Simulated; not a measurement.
Task: vertical energies of changing the electron count of F2H2O2Sn, SMILES [OH][Sn]([OH])([F])[F], with the DFT code, driven from Python. Give the script and its output. Settings (for the species named): CAM-B3LYP, def2-SVPD basis, multiplicity 1.

```yaml
atoms:
  - { symbol: O, position_ang: [-1.2483, 0.7656, 1.1373] }
  - { symbol: Sn, position_ang: [-0.0451, -0.0513, -0.1445] }
  - { symbol: O, position_ang: [1.6946, -0.2634, 0.7079] }
  - { symbol: F, position_ang: [-0.6555, -1.7809, -0.6591] }
  - { symbol: F, position_ang: [0.1455, 1.0578, -1.7427] }
  - { symbol: H, position_ang: [-2.1469, 0.8979, 0.6212] }
  - { symbol: H, position_ang: [2.3169, -0.6937, 0.0342] }
```

`f2h2o2sn.py`
```python
"""Vertical ionisation energy and electron affinity of F2H2O2Sn."""

import dft

BASIS_SET = "def2-SVPD"
XC = "CAM-B3LYP"


def total_energy(molecule, charge=0, unpaired=0):
    calc = (
        molecule.calculation()
        .basis(gaussian=BASIS_SET)
        .functional(XC)
    )
    if charge:
        calc = calc.charge(charge)
    if unpaired:
        calc = calc.spin("collinear", total=unpaired)
    report = calc.run(threads=1, pin="off").report
    if report["published_state_doubts"]:
        print("  doubts:", report["published_state_doubts"])
    return report["free_energy_ev"]

mol = (
    dft.Crystal.molecule()
    .atom("O", (-1.2483, 0.7656, 1.1373))
    .atom("Sn", (-0.0451, -0.0513, -0.1445))
    .atom("O", (1.6946, -0.2634, 0.7079))
    .atom("F", (-0.6555, -1.7809, -0.6591))
    .atom("F", (0.1455, 1.0578, -1.7427))
    .atom("H", (-2.1469, 0.8979, 0.6212))
    .atom("H", (2.3169, -0.6937, 0.0342))
)

# total-energy differences at one geometry
parent = total_energy(mol, 0, 0)
cation = total_energy(mol, 1, 1)
print(f"E(N)   = {parent:.5f} eV")
print(f"E(N-1) = {cation:.5f} eV  (1 unpaired)")
print(f"vertical ionisation energy {cation - parent:.3f} eV")
anion = total_energy(mol, -1, 1)
print(f"E(N+1) = {anion:.5f} eV  (1 unpaired)")
print(f"vertical electron affinity {parent - anion:.3f} eV" + ("" if anion < parent else " (unbound in this basis)"))
print(f"fundamental gap IP - EA = {cation + anion - 2 * parent:.3f} eV")
```

```console
$ python f2h2o2sn.py
E(N)   = -15384.17851 eV
E(N-1) = -15371.55941 eV  (1 unpaired)
vertical ionisation energy 12.619 eV
E(N+1) = -15385.39993 eV  (1 unpaired)
vertical electron affinity 1.221 eV
fundamental gap IP - EA = 11.398 eV
```

At this unrelaxed geometry removing an electron costs 12.62 eV and adding one releases 1.22 eV.

What to keep in mind:
- Total energies depend on the basis set; only differences at equal settings carry meaning.
- The geometry is a force-field or estimated start, not a minimum of this method, and the basis set is short of its limit. All parts are taken at fixed geometry, without zero-point energy. At an unrelaxed start these energies can be a whole eV from those at the minimum, and a small affinity can change sign.
- def2 sets replace the cores of elements past krypton by effective core potentials.
- The whole script took 51 s on 1 thread of Arm Neoverse V2 (shared host), peak memory 0.81 GiB.

(Lines on the test bed's own set-up are left out of the output.)
